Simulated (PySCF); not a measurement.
**C4H7BBrN: a tour of settings**

Aim: see how C4H7BBrN (`BrBN1C=CCC1`) answers to the choice of functional, basis, grid and SCF options.

Programs: PySCF 2.14.0, with density-fitted response routines of our own. Each step states its level of theory. These are calculated values for one molecule in the gas phase, unless marked as measured. Atoms count from 0, in the outputs and in this text.

## Step 1: The molecule as given

14 atoms, charge 0, multiplicity 1; geometry from: GFN2-xTB.

Bonds of the start (Å): Br0–B1 1.89, B1–N2 1.38, N2–C3 1.40, C3–C4 1.33, C4–C5 1.50, C5–C6 1.54, C6–N2 1.47, B1–H7 1.17, C3–H8 1.07, C4–H9 1.07, C5–H10 1.09, C5–H11 1.09, C6–H12 1.09, C6–H13 1.09.

## Step 2: Spin-spin couplings: PBE0/6-311G**

Job settings and geometry (Å):

```
{"job": {"kind": "j", "xc": "PBE0", "basis": "6-311G**"}, "charge": 0, "multiplicity": 1}
Br     3.242831    -0.435770    -0.942462
B      1.980626     0.808600    -0.291264
N      0.679396     0.394332    -0.070399
C     -0.367245     1.185355     0.406215
C     -1.509630     0.521650     0.521694
C     -1.332349    -0.906014     0.097725
C      0.154078    -0.958231    -0.295241
H      2.309883     1.912058    -0.083565
H     -0.167117     2.217543     0.628518
H     -2.445043     0.918198     0.864906
H     -1.564477    -1.593822     0.913381
H     -1.985972    -1.155547    -0.740612
H      0.290860    -1.234801    -1.344288
H      0.713483    -1.674026     0.313228
```

Level: PBE0/6-311G** indirect spin-spin coupling, non-relativistic, gas phase.

The run is started by

```sh
OMP_NUM_THREADS=1 python probes_run.py task.json out
```

One launch serves the whole session: the jobs run in the order shown.

Standard output:

```text
coarse grid: 55656 points
cycle   1  E = -2809.8376686813  dE = -2.483e+00  |g| = 1.830e+00  |ddm| = 3.145e+00
cycle   2  E = -2809.8419642076  dE = -4.296e-03  |g| = 7.121e-01  |ddm| = 5.685e-01
cycle   3  E = -2809.8571822916  dE = -1.522e-02  |g| = 4.100e-01  |ddm| = 5.125e-01
cycle   4  E = -2809.8810442650  dE = -2.386e-02  |g| = 1.088e-01  |ddm| = 3.132e-01
cycle   5  E = -2809.8839074518  dE = -2.863e-03  |g| = 1.791e-02  |ddm| = 8.607e-02
cycle   6  E = -2809.8839777125  dE = -7.026e-05  |g| = 5.805e-03  |ddm| = 1.885e-02
cycle   7  E = -2809.8839844503  dE = -6.738e-06  |g| = 1.734e-03  |ddm| = 4.337e-03
final grid: 117712 points
cycle   8  E = -2809.8840888792  dE =  5.428e-07  |g| = 2.537e-03  |ddm| = 3.583e-03
cycle   9  E = -2809.8840870170  dE =  1.862e-06  |g| = 3.962e-03  |ddm| = 3.959e-03
cycle  10  E = -2809.8840900757  dE = -3.059e-06  |g| = 4.637e-04  |ddm| = 2.455e-03
cycle  11  E = -2809.8840901224  dE = -4.676e-08  |g| = 3.631e-05  |ddm| = 3.657e-04
cycle  12  E = -2809.8840901228  dE = -3.147e-10  |g| = 1.953e-05  |ddm| = 5.418e-05
converged SCF energy = -2809.8840901228

Indirect spin-spin couplings (Hz)
  i      j    bonds     total        FC       PSO       DSO        SD
  1 B    2 N    1    -33.752   -36.006     3.047    -0.182    -0.611
  1 B    3 C    2      5.692     6.074    -0.007     0.014    -0.390
  1 B    4 C    3      5.310     4.306     0.331    -0.088     0.761
  1 B    5 C    3      2.292     2.322     0.028    -0.076     0.017
  1 B    6 C    2      1.098     1.219    -0.118     0.024    -0.026
  1 B    7 H    1    151.227   150.339    -1.088     1.587     0.389
  1 B    8 H    3      2.224     2.247    -0.229     0.240    -0.033
  1 B    9 H    4      0.498     0.416     0.447    -0.386     0.020
  1 B   10 H    4      0.503     0.475     0.359    -0.330    -0.002
  1 B   11 H    4      0.506     0.479     0.359    -0.330    -0.002
  1 B   12 H    3      1.630     1.651    -0.121     0.115    -0.015
  1 B   13 H    3      1.641     1.663    -0.122     0.116    -0.015
  2 N    3 C    1    -11.778   -13.221     1.788    -0.130    -0.216
  2 N    4 C    2     -2.643    -2.441    -0.040    -0.009    -0.153
  2 N    5 C    2     -1.463    -1.649     0.181    -0.020     0.026
  2 N    6 C    1     -8.636    -7.821     0.028    -0.134    -0.709
  2 N    7 H    2     -4.126    -4.531     0.453    -0.040    -0.007
  2 N    8 H    2     -5.172    -5.396     0.168     0.053     0.002
  2 N    9 H    3     -5.308    -5.259    -0.189     0.193    -0.053
  2 N   10 H    3     -0.490    -0.538    -0.059     0.095     0.011
  2 N   11 H    3     -0.490    -0.538    -0.059     0.095     0.011
  2 N   12 H    2      0.567     0.705    -0.078    -0.066     0.005
  2 N   13 H    2      0.571     0.709    -0.077    -0.066     0.006
  3 C    4 C    1     82.209    90.391    -8.427     0.244         -
  3 C    5 C    2      1.062     1.255    -0.203     0.009         -
  3 C    6 C    2      5.046     5.286    -0.263     0.024         -
  3 C    7 H    3      4.638     4.627    -0.139     0.150         -
  3 C    8 H    1    164.166   163.093     0.019     1.054         -
  3 C    9 H    2      7.481     8.969    -1.046    -0.442         -
  3 C   10 H    3      5.229     5.439     0.143    -0.353         -
  3 C   11 H    3      5.232     5.442     0.143    -0.353         -
  3 C   12 H    3      1.883     2.055     0.151    -0.323         -
  3 C   13 H    3      1.885     2.057     0.151    -0.323         -
  4 C    5 C    1     35.457    36.369    -1.149     0.236         -
  4 C    6 C    2     -0.557    -0.292    -0.303     0.038         -
  4 C    7 H    4     -0.542    -0.558     0.253    -0.236         -
  4 C    8 H    2      6.148     7.458    -0.814    -0.496         -
  4 C    9 H    1    157.068   155.801     0.366     0.901         -
  4 C   10 H    2     -7.398    -7.375     0.070    -0.093         -
  4 C   11 H    2     -7.386    -7.363     0.070    -0.093         -
  4 C   12 H    3      1.629     1.806     0.113    -0.289         -
  4 C   13 H    3      1.633     1.810     0.112    -0.289         -
  5 C    6 C    1     33.162    33.102    -0.192     0.252         -
  5 C    7 H    4      0.361     0.410     0.224    -0.274         -
  5 C    8 H    3      7.990     8.096     0.419    -0.525         -
  5 C    9 H    2      4.759     4.903     0.164    -0.308         -
  5 C   10 H    1    124.007   122.224     0.868     0.915         -
  5 C   11 H    1    124.027   122.244     0.868     0.915         -
  5 C   12 H    2     -2.844    -2.828     0.026    -0.042         -
  5 C   13 H    2     -2.851    -2.835     0.026    -0.042         -
  6 C    7 H    3      4.063     4.157     0.244    -0.338         -
  6 C    8 H    3      6.617     6.699     0.434    -0.516         -
  6 C    9 H    3      4.998     5.077     0.381    -0.460         -
  6 C   10 H    2     -2.393    -2.356     0.007    -0.044         -
  6 C   11 H    2     -2.403    -2.365     0.007    -0.044         -
  6 C   12 H    1    131.337   129.906     0.282     1.149         -
  6 C   13 H    1    131.291   129.859     0.282     1.150         -
  7 H    8 H    4      0.175    -0.298    -1.042     1.515         -
  7 H    9 H    5      0.331     0.405     0.822    -0.895         -
  7 H   10 H    5     -0.619    -0.472     0.940    -1.088         -
  7 H   11 H    5     -0.618    -0.471     0.940    -1.088         -
  7 H   12 H    4     -1.833    -1.587     0.987    -1.233         -
  7 H   13 H    4     -1.834    -1.587     0.988    -1.234         -
  8 H    9 H    3      4.133     4.461     0.673    -1.001         -
  8 H   10 H    4     -3.276    -2.967     1.550    -1.858         -
  8 H   11 H    4     -3.273    -2.965     1.550    -1.858         -
  8 H   12 H    4     -0.387    -0.156     1.592    -1.823         -
  8 H   13 H    4     -0.389    -0.157     1.593    -1.824         -
  9 H   10 H    3      3.241     3.356     0.753    -0.868         -
  9 H   11 H    3      3.243     3.358     0.753    -0.868         -
 10 H   11 H    2    -15.977   -15.921     2.081    -2.137         -
 10 H   12 H    3      5.127     5.326     1.595    -1.794         -
 10 H   13 H    3     11.175    10.930    -0.483     0.728         -
 11 H   12 H    3     11.171    10.926    -0.483     0.728         -
 11 H   13 H    3      5.124     5.323     1.595    -1.794         -
 12 H   13 H    2    -12.743   -13.066     1.647    -1.324         -
```

Wall time 49 s (1 thread of Arm Neoverse V2, shared host); peak memory 0.9 GiB.

This basis has no tight s functions, so the Fermi-contact terms are rough.

Couplings of 1 Hz or more over one to four bonds, nine at most for each number, with means over like pairs (isotopes 11B, 13C, 1H, 15N):

```tsv
pair	bonds	J (Hz)	Fermi contact (Hz)	dihedral (°)
C3–H8	1	164.2	163.1	–
C4–H9	1	157.1	155.8	–
B1–H7	1	151.2	150.3	–
C6–H12	1	131.3	129.9	–
C5–H10	1	124.0	122.2	–
C3–C4	1	82.2	90.4	–
C4–C5	1	35.5	36.4	–
B1–N2	1	-33.8	-36.0	–
C5–C6	1	33.2	33.1	–
H10–H11	2	-16.0	-15.9	–
H12–H13	2	-12.7	-13.1	–
C3–H9	2	7.5	9.0	–
C4–H10	2	-7.4	-7.4	–
C4–H8	2	6.1	7.5	–
B1–C3	2	5.7	6.1	–
N2–H8	2	-5.2	-5.4	–
C3–C6	2	5.0	5.3	–
C5–H9	2	4.8	4.9	–
H10–H13	3	11.2	10.9	0
C5–H8	3	8.0	8.1	180
C6–H8	3	6.6	6.7	-180
B1–C4	3	5.3	4.3	-180
N2–H9	3	-5.3	-5.3	-180
C3–H10	3	5.2	5.4	120
H10–H12	3	5.1	5.3	121
C6–H9	3	5.0	5.1	180
C3–H7	3	4.6	4.6	0
H8–H10	4	-3.3	-3.0	–
H7–H12	4	-1.8	-1.6	–
```

Where two rows join the same classes of atoms, they are different kinds of pair (such as cis and trans), each a mean over its own pairs alone.

The spin-dipole term was solved for some atoms only; pairs without it lack that part.

The response was solved for the nuclei of B, C, H, N alone, so couplings that need other nuclei can be missing.

Quadrupole couplings from the field gradients of the same density:

```tsv
atom	isotope	eQq/h (MHz)	η
Br0	79Br	295.9	0.46
B1	11B	2.631	0.96
N2	14N	-2.527	0.97
```

## Step 3: Shielding tensors: PBE0/def2-SVPD

Same as in step 2 but for these lines:

```diff
@@ -1,2 +1,2 @@
-{"job": {"kind": "j", "xc": "PBE0", "basis": "6-311G**"}, "charge": 0, "multiplicity": 1}
+{"job": {"kind": "nmr", "xc": "PBE0", "basis": "def2-SVPD", "pop": true, "grid": 4}, "charge": 0, "multiplicity": 1}
 Br     3.242831    -0.435770    -0.942462
```

Level: GIAO PBE0/def2-SVPD NMR shielding, non-relativistic, gas phase.

Standard output:

```text
coarse grid: 55656 points
cycle   1  E = -2809.3802440961  dE = -6.321e-02  |g| = 2.940e-01  |ddm| = 7.234e+00
cycle   2  E = -2809.3801459867  dE =  9.811e-05  |g| = 2.959e-01  |ddm| = 1.423e+00
cycle   3  E = -2809.4011890706  dE = -2.104e-02  |g| = 8.853e-02  |ddm| = 7.369e-01
cycle   4  E = -2809.4031620301  dE = -1.973e-03  |g| = 2.474e-02  |ddm| = 2.358e-01
cycle   5  E = -2809.4033048766  dE = -1.428e-04  |g| = 1.041e-02  |ddm| = 5.920e-02
cycle   6  E = -2809.4033298612  dE = -2.498e-05  |g| = 3.493e-03  |ddm| = 2.132e-02
cycle   7  E = -2809.4033323425  dE = -2.481e-06  |g| = 3.863e-04  |ddm| = 5.046e-03
final grid: 310560 points
cycle   8  E = -2809.4034103473  dE = -6.292e-08  |g| = 4.596e-04  |ddm| = 1.165e-02
cycle   9  E = -2809.4034103275  dE =  1.977e-08  |g| = 5.594e-04  |ddm| = 1.992e-03
cycle  10  E = -2809.4034103928  dE = -6.528e-08  |g| = 5.109e-05  |ddm| = 9.785e-04
cycle  11  E = -2809.4034103934  dE = -5.475e-10  |g| = 1.058e-05  |ddm| = 8.012e-05
converged SCF energy = -2809.4034103934

GIAO shielding tensors (ppm)
atom      isotropic    diamagn.    paramagn.     s11        s22        s33       span
  0 Br    2513.137    3132.205    -619.068   2150.184   2624.819   2764.407    614.223
  1 B       72.427     232.333    -159.906     46.329     63.748    107.205     60.876
  2 N      101.803     287.168    -185.365     -2.346    141.396    166.360    168.706
  3 C       59.673     235.731    -176.058    -31.792     87.696    123.116    154.908
  4 C       83.155     264.954    -181.798     -3.921    100.755    152.632    156.553
  5 C      164.150     271.889    -107.739    145.286    168.802    178.363     33.076
  6 C      145.859     251.180    -105.321    114.712    148.004    174.862     60.150
  7 H       26.141      27.583      -1.442     22.719     25.507     30.196      7.478
  8 H       25.305      32.476      -7.171     23.304     24.900     27.711      4.408
  9 H       26.560      33.089      -6.529     24.951     26.592     28.138      3.186
 10 H       28.998      28.426       0.573     24.499     27.358     35.137     10.638
 11 H       28.999      28.410       0.589     24.498     27.359     35.138     10.640
 12 H       27.736      31.803      -4.067     21.847     30.193     31.168      9.321
 13 H       27.735      31.810      -4.075     21.845     30.199     31.161      9.316
```

Run time: 44 s. Hardware: 1 thread of Arm Neoverse V2, shared host; peak memory 0.88 GiB.

The references, computed at this level on geometries of the same kind, shield at (ppm): ¹H TMS 31.88, ¹³C TMS 194.1, ¹⁵N NH3 269.2, ¹¹B BF3·OEt2 107.6. Their shielding less the atom's gives the shift. The references are single molecules in the gas phase, so shifts against H2O, NH3, PH3, H3PO4 or CFCl3 are not on the usual liquid scales and can be off by tens of ppm. Atoms listed in one row are averaged.

```tsv
atoms	environment	σ (ppm)	δ (ppm)
C3	alkene carbon bearing nitrogen	59.7	134.5
C4	β carbon of an enol-ether or enamine type C=C	83.2	111.0
C6	sp3 CH2 bonded to N	145.9	48.3
C5	allylic sp3 CH2	164.2	30.0
H8	hydrogen on an alkene carbon bearing nitrogen	25.31	6.57
H7	hydrogen on a boron bonded to Br, N	26.14	5.74
H9	hydrogen on a β carbon of an enol-ether or enamine type C=C	26.56	5.32
H12, H13	hydrogen on an sp3 CH2 bonded to N	27.74	4.14
H10, H11	hydrogen on an allylic sp3 CH2	29.00	2.88
Br0	bromine bonded to B	2513	–
B1	boron bonded to Br, N, H	72.4	35.2
N2	enamine nitrogen	101.8	167.4
```

Charges from the same density, by scheme (e):

```tsv
atoms	IAO	Hirshfeld	ESP fit
Br0	-0.06	-0.09	-0.12
B1	-0.01	0.09	-0.18
N2	-0.19	-0.08	0.39
C3	-0.05	0.00	-0.42
C4	-0.20	-0.07	-0.14
C5	-0.27	-0.07	-0.10
C6	-0.15	-0.01	-0.01
```

Mulliken charges and Mayer bond orders break down with diffuse functions, so they are left out here.

With diffuse functions Mulliken charges and Mayer bond orders lose their meaning; the other schemes are steadier.

Ring of atoms N2, C3, C4, C5, C6: NICS(0) -1.1, NICS(1) -0.9, NICS(1)zz -0.3 ppm (means of both faces). The ring holds saturated atoms, so no π current runs round it: these values come from its σ bonds, any local π bonds and neighbouring rings, and say nothing of aromaticity.

## Step 4: Excited states and response: X3LYP/6-31G*

Same as in step 3 but for these lines:

```diff
@@ -1,2 +1,2 @@
-{"job": {"kind": "nmr", "xc": "PBE0", "basis": "def2-SVPD", "pop": true, "grid": 4}, "charge": 0, "multiplicity": 1}
+{"job": {"kind": "uv", "xc": "X3LYP", "basis": "6-31G*", "nstates": 12, "ntriplets": 5, "tda": true, "scf": {"guess": "sap"}}, "charge": 0, "multiplicity": 1}
 Br     3.242831    -0.435770    -0.942462
```

With the program's defaults for keys left out, this is: TDA X3LYP/6-31G*, vertical, gas phase, core orbitals frozen in the response.

Standard output:

```text
final grid: 117712 points
cycle   1  E = -2663.1494345464  dE =  1.301e+02  |g| = 1.097e+01  |ddm| = 1.122e+02
cycle   2  E = -2179.1661961808  dE =  4.840e+02  |g| = 2.201e+01  |ddm| = 1.158e+02
cycle   3  E = -2589.6201719396  dE = -4.105e+02  |g| = 1.353e+01  |ddm| = 2.512e+01
cycle   4  E = -2777.5263838852  dE = -1.879e+02  |g| = 8.698e+00  |ddm| = 2.325e+01
cycle   5  E = -2808.5132262158  dE = -3.099e+01  |g| = 2.388e+00  |ddm| = 2.326e+01
cycle   6  E = -2808.8049266850  dE = -2.917e-01  |g| = 2.194e+00  |ddm| = 4.640e+00
cycle   7  E = -2809.7853942401  dE = -9.805e-01  |g| = 9.569e-01  |ddm| = 2.933e+00
cycle   8  E = -2809.8112362612  dE = -2.584e-02  |g| = 6.111e-01  |ddm| = 1.561e+00
cycle   9  E = -2809.9316748836  dE = -1.204e-01  |g| = 1.704e-01  |ddm| = 8.827e-01
cycle  10  E = -2809.9400203759  dE = -8.345e-03  |g| = 6.158e-02  |ddm| = 2.929e-01
cycle  11  E = -2809.9408524938  dE = -8.321e-04  |g| = 1.270e-02  |ddm| = 7.665e-02
cycle  12  E = -2809.9408936713  dE = -4.118e-05  |g| = 2.901e-03  |ddm| = 2.102e-02
cycle  13  E = -2809.9408954627  dE = -1.791e-06  |g| = 1.413e-03  |ddm| = 4.476e-03
cycle  14  E = -2809.9408959620  dE = -4.993e-07  |g| = 3.230e-04  |ddm| = 1.626e-03
cycle  15  E = -2809.9408959868  dE = -2.482e-08  |g| = 8.955e-05  |ddm| = 3.762e-04
cycle  16  E = -2809.9408959888  dE = -2.010e-09  |g| = 3.876e-05  |ddm| = 1.487e-04
cycle  17  E = -2809.9408959892  dE = -3.552e-10  |g| = 1.478e-05  |ddm| = 5.952e-05
converged SCF energy = -2809.9408959892

Static polarisability (au): isotropic 75.226, principal 43.012 70.816 111.851

Singlet excitations
state   eV       nm        f      main configurations
  1   5.7417    215.9   0.59701   H->L 0.93
  2   6.2776    197.5   0.00101   H-1->L 0.97
  3   6.7033    185.0   0.10250   H->L+1 0.80, H-2->L 0.08
  4   7.2738    170.5   0.00001   H->L+2 0.96
  5   7.4400    166.6   0.00019   H->L+3 0.98
  6   7.5289    164.7   0.04974   H-2->L 0.84
  7   7.9891    155.2   0.00036   H-1->L+1 0.93
  8   8.0718    153.6   0.00011   H-4->L 0.89
  9   8.1578    152.0   0.00000   H->L+4 0.91
 10   8.4924    146.0   0.00082   H->L+5 0.48, H-3->L 0.45
 11   8.6939    142.6   0.01105   H-1->L+2 0.92
 12   8.7449    141.8   0.01541   H-2->L+1 0.73, H->L+5 0.18

Triplet excitations (Tamm-Dancoff, eV): 3.7316 4.9716 6.1037 6.5828 7.0830
```

It took 21 s on 1 thread of Arm Neoverse V2, shared host; peak memory 0.73 GiB.

The orbitals next to the gap, with their largest atomic shares:

```tsv
orbital	eV	atoms
HOMO−3	-9.49	C3 25 %, N2 22 %, C6 15 %
HOMO−2	-8.24	Br0 81 %, B1 7 %, C3 6 %
HOMO−1	-7.60	Br0 87 %, H7 5 %
HOMO	-5.94	C4 33 %, N2 23 %, C3 16 %
LUMO	-0.09	B1 51 %, C4 20 %, C3 12 %
LUMO+1	1.27	C3 34 %, C4 20 %, B1 15 %
LUMO+2	2.40	Br0 47 %, B1 39 %
```

With each of the 12 states as a Gaussian band of 0.4 eV half-width at 1/e, the curve within the window shown has maxima at 216 nm (ε 24,000), 185 nm (ε 4,300), 165 nm (ε 2,100), 142 nm (ε 1,100) L/(mol cm). Beyond the last state computed it falls off for lack of states. The curve at chosen wavelengths:

| nm | ε (L/mol/cm) |
| --- | --- |
| 137 | 568 |
| 141 | 1059 |
| 145 | 917 |
| 149 | 462 |
| 154 | 468 |
| 158 | 1117 |
| 162 | 1869 |
| 166 | 2085 |
| 170 | 1900 |
| 174 | 2107 |
| 179 | 3277 |
| 183 | 4126 |
| 187 | 4215 |
| 191 | 3885 |
| 195 | 4281 |
| 199 | 6566 |
| 204 | 12438 |
| 208 | 18167 |
| 212 | 22633 |
| 216 | 24190 |
| 220 | 22479 |
| 224 | 18420 |
| 229 | 12272 |
| 233 | 7933 |
| 237 | 4697 |
| 241 | 2572 |

Further results of this job:

```tsv
property	computed
dipole moment (D)	2.86
polarisability (Å³)	11.15
HOMO–LUMO gap (eV)	5.85
−ε(HOMO) (eV)	5.94
```

[end of part 1 of 2]
